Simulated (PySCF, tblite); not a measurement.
# C5H13NSeSi: geometry, infrared bands and NMR shifts

Aim: predict the infrared bands and NMR shifts of C5H13NSeSi (`CN[Si@H]1CC(C)(C)[Se]1`).

The runs use tblite 0.8.0 and PySCF 2.14.0, with density-fitted response routines of our own; the level of theory stands in each step. All values are computed, except where a source is named. Atoms are numbered from 0 throughout.

## Step 1: Starting geometry

21 atoms, charge 0, multiplicity 1; geometry from: force field or distance geometry start.

Bonds of the start (Å): C0–N1 1.46, N1–Si2 1.78, Si2–C3 1.87, C3–C4 1.56, C4–C5 1.54, C4–C6 1.53, C4–Se7 1.97, Se7–Si2 2.25, C0–H8 1.11, C0–H9 1.11, C0–H10 1.11, N1–H11 1.05, Si2–H12 1.47, C3–H13 1.10, C3–H14 1.10, C5–H15 1.10, C5–H16 1.11, C5–H17 1.11, C6–H18 1.10, C6–H19 1.11, C6–H20 1.11.

## Step 2: Optimising the geometry with GFN2-xTB

What the job is given:

```
{"job": {"kind": "relax", "xc": "GFN2-xTB", "basis": "xTB"}, "charge": 0, "multiplicity": 1}
C      3.256100    -0.771400    -0.022000
N      2.203600    -0.802000     0.994900
Si     1.150600     0.627300     0.839300
C     -0.058600     0.449000    -0.572200
C     -1.356600     0.271500     0.276600
C     -2.373400     1.387200    -0.023500
C     -1.987300    -1.105800     0.059300
Se    -0.687700     0.438500     2.127000
H      3.902400    -1.665700     0.085700
H      2.800000    -0.779900    -1.037400
H      3.882200     0.131400     0.103900
H      1.612700    -1.653700     0.831200
H      1.820900     1.931200     0.920300
H     -0.052300     1.357200    -1.194300
H      0.187900    -0.443400    -1.173200
H     -2.703600     1.342100    -1.067700
H     -3.255000     1.285700     0.641800
H     -1.912800     2.377900     0.165100
H     -2.313300    -1.228100    -0.986500
H     -2.865700    -1.229400     0.732200
H     -1.259100    -1.902500     0.309300
```

Run with:

```sh
OMP_NUM_THREADS=1 python probes_run.py task.json out
```

This one command runs all jobs of the session in turn.

The program printed:

```text
step      E/eV     max force
  0    -685.06410    1.610
  1    -685.20874    0.761
  2    -685.28225    0.498
  3    -685.30232    0.427
  4    -685.32975    0.377
  5    -685.34685    0.295
  6    -685.36206    0.302
  7    -685.37307    0.307
  8    -685.38600    0.318
  9    -685.39914    0.323
 10    -685.41055    0.233
 11    -685.41857    0.210
 12    -685.42514    0.218
 13    -685.43155    0.211
 14    -685.43711    0.161
 15    -685.44175    0.166
 16    -685.44607    0.214
 17    -685.45026    0.211
 18    -685.45370    0.169
 19    -685.45679    0.178
 20    -685.45982    0.148
 21    -685.46501    0.181
 22    -685.46889    0.196
 23    -685.47365    0.138
 24    -685.47726    0.151
 25    -685.48110    0.171
 26    -685.48471    0.182
 27    -685.48754    0.126
 28    -685.48918    0.080
 29    -685.49038    0.082
 30    -685.49171    0.136
 31    -685.49333    0.150
 32    -685.49515    0.102
 33    -685.49702    0.118
 34    -685.49887    0.110
 35    -685.50069    0.131
 36    -685.50233    0.110
 37    -685.50367    0.079
 38    -685.50480    0.142
 39    -685.50587    0.104
 40    -685.50727    0.105
 41    -685.50924    0.101
 42    -685.51026    0.102
 43    -685.51191    0.099
 44    -685.51395    0.127
 45    -685.51638    0.114
 46    -685.51868    0.109
 47    -685.52088    0.114
 48    -685.52334    0.117
 49    -685.52560    0.136
 50    -685.52662    0.135
 51    -685.52840    0.065
 52    -685.52908    0.049
 53    -685.52957    0.045
 54    -685.53003    0.052
 55    -685.53060    0.054
 56    -685.53125    0.059
 57    -685.53201    0.063
 58    -685.53284    0.063
 59    -685.53365    0.061
 60    -685.53438    0.059
 61    -685.53488    0.059
 62    -685.53538    0.059
 63    -685.53576    0.044
 64    -685.53617    0.028
 65    -685.53633    0.027
 66    -685.53658    0.030
 67    -685.53679    0.042
 68    -685.53708    0.048
 69    -685.53736    0.040
 70    -685.53760    0.029
 71    -685.53778    0.032
 72    -685.53800    0.037
 73    -685.53829    0.042
 74    -685.53860    0.035
 75    -685.53883    0.037
 76    -685.53898    0.040
 77    -685.53914    0.038
 78    -685.53937    0.039
 79    -685.53968    0.040
 80    -685.53996    0.031
 81    -685.54011    0.019
 82    -685.54018    0.026
 83    -685.54023    0.025
 84    -685.54028    0.019
 85    -685.54034    0.011
 86    -685.54038    0.014
 87    -685.54044    0.020
 88    -685.54051    0.019
 89    -685.54057    0.016
 90    -685.54062    0.014
 91    -685.54068    0.016
 92    -685.54073    0.018
 93    -685.54078    0.016
 94    -685.54082    0.011
 95    -685.54086    0.011
 96    -685.54088    0.011
 97    -685.54091    0.010
 98    -685.54094    0.009
```

The steps of the relaxation: (not every step is listed)

```
step  energy from step 0 (eV)  largest force (eV/Å)
   0                   0.0000                1.6104
   1                  -0.1446                0.7614
   2                  -0.2181                0.4980
   3                  -0.2382                0.4267
   4                  -0.2656                0.3771
   5                  -0.2827                0.2955
   6                  -0.2980                0.3021
   7                  -0.3090                0.3066
   8                  -0.3219                0.3184
  16                  -0.3820                0.2139
  24                  -0.4132                0.1509
  32                  -0.4310                0.1020
  40                  -0.4432                0.1047
  48                  -0.4592                0.1175
  56                  -0.4671                0.0587
  64                  -0.4721                0.0278
  72                  -0.4739                0.0373
  80                  -0.4759                0.0309
  88                  -0.4764                0.0190
  93                  -0.4767                0.0158
  94                  -0.4767                0.0114
  95                  -0.4768                0.0108
  96                  -0.4768                0.0107
  97                  -0.4768                0.0100
  98                  -0.4768                0.0086
```

Distances of close pairs at the start and the end, largest changes first:

```
   bond  before (Å)  after (Å)  change (Å)
 C4–Se7       1.975      2.054      +0.080
 N1–Si2       1.782      1.707      -0.075
 Si2–C3       1.867      1.910      +0.043
 N1–H11       1.049      1.009      -0.040
Si2–Se7       2.252      2.288      +0.036
 C6–H19       1.113      1.089      -0.025
  C0–N1       1.464      1.440      -0.023
  C4–C5       1.539      1.516      -0.023
```

The next job starts from the end point, and lists it.

## Step 3: Vibrational analysis with GFN2-xTB

What the job is given:

```
{"job": {"kind": "ir", "xc": "GFN2-xTB", "basis": "xTB"}, "charge": 0, "multiplicity": 1}
C      3.509697    -0.877546     0.086913
N      2.261856    -0.761425     0.797016
Si     1.153605     0.524864     0.619180
C     -0.225481     0.536957    -0.702663
C     -1.455115     0.296052     0.197600
C     -2.468088     1.421334     0.125845
C     -2.103725    -1.050299    -0.063278
Se    -0.600447     0.262316     2.065392
H      4.274410    -1.308641     0.735042
H      3.419308    -1.501478    -0.807916
H      3.830408     0.114629    -0.218576
H      1.951127    -1.634677     1.195718
H      1.872572     1.791811     0.739205
H     -0.313250     1.490805    -1.222112
H     -0.147132    -0.235591    -1.467719
H     -2.892348     1.477091    -0.876881
H     -3.275826     1.252085     0.835860
H     -2.000166     2.375752     0.360249
H     -2.538882    -1.067155    -1.062759
H     -2.892308    -1.239682     0.663005
H     -1.369134    -1.850259     0.010773
```

The program printed:

```text
mode    cm-1     km/mol
  1     -19.6      0.24
  2      66.5      0.05
  3      90.8      3.72
  4     114.8      5.21
  5     160.3      9.17
  6     229.1      0.37
  7     240.3      3.96
  8     242.5      0.57
  9     251.0      0.51
 10     278.0      0.23
 11     288.8      2.95
 12     385.0     27.95
 13     393.6     38.80
 14     413.5     20.01
 15     427.5     35.71
 16     501.1     17.80
 17     544.7    235.03
 18     655.4     90.64
 19     717.9     39.16
 20     742.7     61.22
 21     848.5     39.98
 22     853.9    101.40
 23     959.5      0.07
 24     981.3      5.12
 25     997.8      4.74
 26    1051.5     14.20
 27    1063.5     41.17
 28    1103.9      4.19
 29    1105.6     70.04
 30    1164.9     92.97
 31    1200.2     13.45
 32    1229.9     46.08
 33    1248.9     10.44
 34    1354.3    125.73
 35    1397.7     10.99
 36    1411.0      4.65
 37    1421.4      1.01
 38    1465.8      2.90
 39    1479.5      1.49
 40    1486.2      0.31
 41    1489.1      3.24
 42    1489.5      4.42
 43    1498.5      4.92
 44    1500.7      0.74
 45    2246.1    289.38
 46    2923.9     55.80
 47    2977.7     27.28
 48    2979.9     49.77
 49    2991.2      4.92
 50    2992.7      2.96
 51    2997.9     95.26
 52    3017.1     13.63
 53    3021.2     29.43
 54    3024.7     20.06
 55    3025.8     16.05
 56    3043.1     25.37
 57    3440.5     14.28
```

Hardware: 1 thread of Arm Neoverse N1, shared host.

The strongest bands and the atoms that carry them (share of the mass-weighted mode):

```
cm⁻¹  km/mol                                atoms
 545   235.0                   H12 76 %, Si2 12 %
 655    90.6                   H12 64 %, H13 11 %
 854   101.4  Si2 32 %, N1 17 %, C3 11 %, C0 10 %
1106    70.0          C4 20 %, H18 16 %, H15 15 %
1165    93.0           N1 37 %, C0 33 %, H11 21 %
1354   125.7           H11 43 %, N1 31 %, C0 10 %
2246   289.4                             H12 97 %
2998    95.3                   H15 47 %, H18 39 %
```

## Step 4: Shielding tensors: PBE0/pcSseg-1

Settings changed since step 3:

```diff
@@ -1,2 +1,2 @@
-{"job": {"kind": "ir", "xc": "GFN2-xTB", "basis": "xTB"}, "charge": 0, "multiplicity": 1}
+{"job": {"kind": "nmr", "xc": "PBE0", "basis": "pcSseg-1"}, "charge": 0, "multiplicity": 1}
 C      3.509697    -0.877546     0.086913
```

Level: GIAO PBE0/pcSseg-1 NMR shielding, non-relativistic, gas phase.

The program printed:

```text
coarse grid: 76904 points
cycle   1  E = -2943.1195647427  dE = -2.295e-01  |g| = 8.063e-01  |ddm| = 4.215e+00
cycle   2  E = -2943.1127456865  dE =  6.819e-03  |g| = 6.449e-01  |ddm| = 9.844e-01
cycle   3  E = -2943.1862513027  dE = -7.351e-02  |g| = 1.752e-01  |ddm| = 6.263e-01
cycle   4  E = -2943.1925427039  dE = -6.291e-03  |g| = 4.716e-02  |ddm| = 1.864e-01
cycle   5  E = -2943.1930382645  dE = -4.956e-04  |g| = 1.357e-02  |ddm| = 5.301e-02
cycle   6  E = -2943.1930713094  dE = -3.304e-05  |g| = 2.006e-03  |ddm| = 1.142e-02
cycle   7  E = -2943.1930716814  dE = -3.720e-07  |g| = 1.317e-03  |ddm| = 3.193e-03
final grid: 161872 points
cycle   8  E = -2943.1930806982  dE =  7.866e-07  |g| = 2.310e-03  |ddm| = 5.090e-03
cycle   9  E = -2943.1930776071  dE =  3.091e-06  |g| = 4.140e-03  |ddm| = 6.908e-03
cycle  10  E = -2943.1930821426  dE = -4.535e-06  |g| = 1.047e-04  |ddm| = 4.360e-03
cycle  11  E = -2943.1930821445  dE = -1.954e-09  |g| = 1.367e-05  |ddm| = 8.490e-05
cycle  12  E = -2943.1930821446  dE = -4.184e-11  |g| = 6.711e-06  |ddm| = 2.079e-05
converged SCF energy = -2943.1930821446

GIAO shielding tensors (ppm)
atom      isotropic    diamagn.    paramagn.     s11        s22        s33       span
  0 C      155.633     239.775     -84.142    131.808    147.580    187.511     55.703
  1 N      227.436     325.630     -98.194    192.397    237.476    252.435     60.038
  2 Si     381.614     880.308    -498.694    309.662    328.586    506.596    196.935
  3 C      143.963     255.505    -111.542    113.419    137.774    180.696     67.277
  4 C      130.882     248.005    -117.123    110.696    120.123    161.827     51.131
  5 C      145.761     246.229    -100.468    127.027    131.707    178.549     51.521
  6 C      144.263     247.630    -103.366    122.697    132.426    177.668     54.971
  7 Se    1494.967    3005.474   -1510.507    991.042   1120.371   2373.487   1382.444
  8 H       28.671      24.724       3.947     23.184     26.272     36.558     13.374
  9 H       28.649      27.650       0.999     22.856     27.077     36.015     13.160
 10 H       29.148      27.144       2.004     24.831     27.540     35.073     10.241
 11 H       30.857      34.454      -3.597     21.135     32.124     39.311     18.176
 12 H       26.110      29.739      -3.629     21.349     25.473     31.508     10.159
 13 H       29.834      34.066      -4.232     25.814     28.810     34.879      9.065
 14 H       29.891      34.508      -4.617     25.986     28.570     35.118      9.132
 15 H       30.372      30.225       0.146     26.435     27.479     37.201     10.766
 16 H       30.021      30.651      -0.630     26.318     27.752     35.992      9.674
 17 H       29.512      30.682      -1.169     25.574     28.562     34.400      8.826
 18 H       30.401      31.189      -0.788     26.395     27.579     37.229     10.834
 19 H       29.983      31.675      -1.692     26.502     27.694     35.752      9.250
 20 H       29.485      31.789      -2.304     25.603     29.109     33.742      8.139
```

Wall time 1.7 min (1 thread of Arm Neoverse N1, shared host); peak memory 0.98 GiB.

The references, computed at this level on geometries of the same kind, shield at (ppm): ¹H TMS 31.72, ¹³C TMS 186.9, ²⁹Si TMS 349.2, ¹⁵N NH3 267.7, ⁷⁷Se Me2Se 1758. Their shielding less the atom's gives the shift. The references are single molecules in the gas phase, so shifts against H2O, NH3, PH3, H3PO4 or CFCl3 are not on the usual liquid scales and can be off by tens of ppm. Atoms listed in one row are averaged.

```
        atoms                                                     environment  σ (ppm)  δ (ppm)
           C4                       fully substituted sp3 carbon bonded to Se    130.9     56.0
           C3                                            sp3 CH2 bonded to Si    144.0     43.0
           C6                                                   methyl carbon    144.3     42.7
           C5                                                   methyl carbon    145.8     41.2
           C0                                       methyl carbon bonded to N    155.6     31.3
          H12  hydrogen on a silicon bonded to C, N, Se, in a 4-membered ring    26.11     5.61
  H8, H9, H10                         hydrogen on a methyl carbon bonded to N    28.82     2.89
          H13                             hydrogen on an sp3 CH2 bonded to Si    29.83     1.88
          H14                             hydrogen on an sp3 CH2 bonded to Si    29.89     1.83
H18, H19, H20                                     hydrogen on a methyl carbon    29.96     1.76
H15, H16, H17                                     hydrogen on a methyl carbon    29.97     1.75
          H11                          hydrogen on a nitrogen bonded to C, Si    30.86     0.86
           N1                                     nitrogen bonded to C, Si, H    227.4     40.3
          Si2             silicon bonded to C, N, Se, H, in a 4-membered ring    381.6    -32.5
          Se7                  selenium bonded to C, Si, in a 4-membered ring     1495      263
```

The run also stored atomic charges by several schemes (e):

```
atoms  Mulliken    IAO  Hirshfeld  ESP fit
   C0     -0.08  -0.30      -0.07    -0.11
   N1     -0.68  -0.67      -0.24    -0.41
  Si2      0.92   0.91       0.35     0.36
   C3     -0.40  -0.58      -0.18    -0.36
   C4     -0.61   0.01       0.03     0.41
   C5     -0.11  -0.41      -0.13    -0.62
   C6     -0.10  -0.41      -0.13    -0.65
  Se7     -0.35  -0.23      -0.09    -0.30
```

Mayer bond orders: C0–N1 0.96, N1–Si2 1.08, Si2–C3 0.85, C3–C4 0.93, C4–C5 1.00, C4–C6 0.99, C4–Se7 1.02, Se7–Si2 0.94.

Ring of atoms Si2, C3, C4, Se7: NICS(0) -3.0, NICS(1) -0.8, NICS(1)zz 7.7 ppm (means of both faces).

## Step 5: Results

| quantity | value |
| --- | --- |
| strongest single infrared mode (GFN2-xTB) | 2246 cm⁻¹, 289 km/mol |
| zero-point energy (GFN2-xTB) | 107.5 kcal/mol |
| ¹³C shifts against TMS (PBE0/pcSseg-1) | 56.0, 43.0, 42.7, 41.2, 31.3 ppm |
| ¹H shifts against TMS (PBE0/pcSseg-1, means over atoms taken as alike) | 5.61, 2.89, 1.88, 1.83, 1.76, 1.75, 0.86 ppm |
| ¹⁵N shifts against NH3 (PBE0/pcSseg-1) | 40.3 ppm |
| ²⁹Si shifts against TMS (PBE0/pcSseg-1) | -32.5 ppm |
| ⁷⁷Se shifts against Me2Se (PBE0/pcSseg-1) | 263 ppm |

The optimisation took 98 steps and gained 0.477 eV; among the close pairs (by a distance rule), C4–Se7 changed most, from 1.975 to 2.054 Å. The lowest mode is slightly imaginary (20i cm⁻¹), a soft motion within the noise of the Hessian, so the minimum is not strictly shown. The strongest single mode, at 2246 cm⁻¹, moves mainly H12. GFN2-xTB is a fitted tight-binding method: band positions and strengths are rough. Its intensities can rank the bands wrongly. At PBE0/pcSseg-1: The widest tensor belongs to Se7: span 1382 ppm, with a paramagnetic part of -1511 ppm. Spin-orbit coupling is left out, which matters for shieldings and couplings at and beside the heavy atoms.
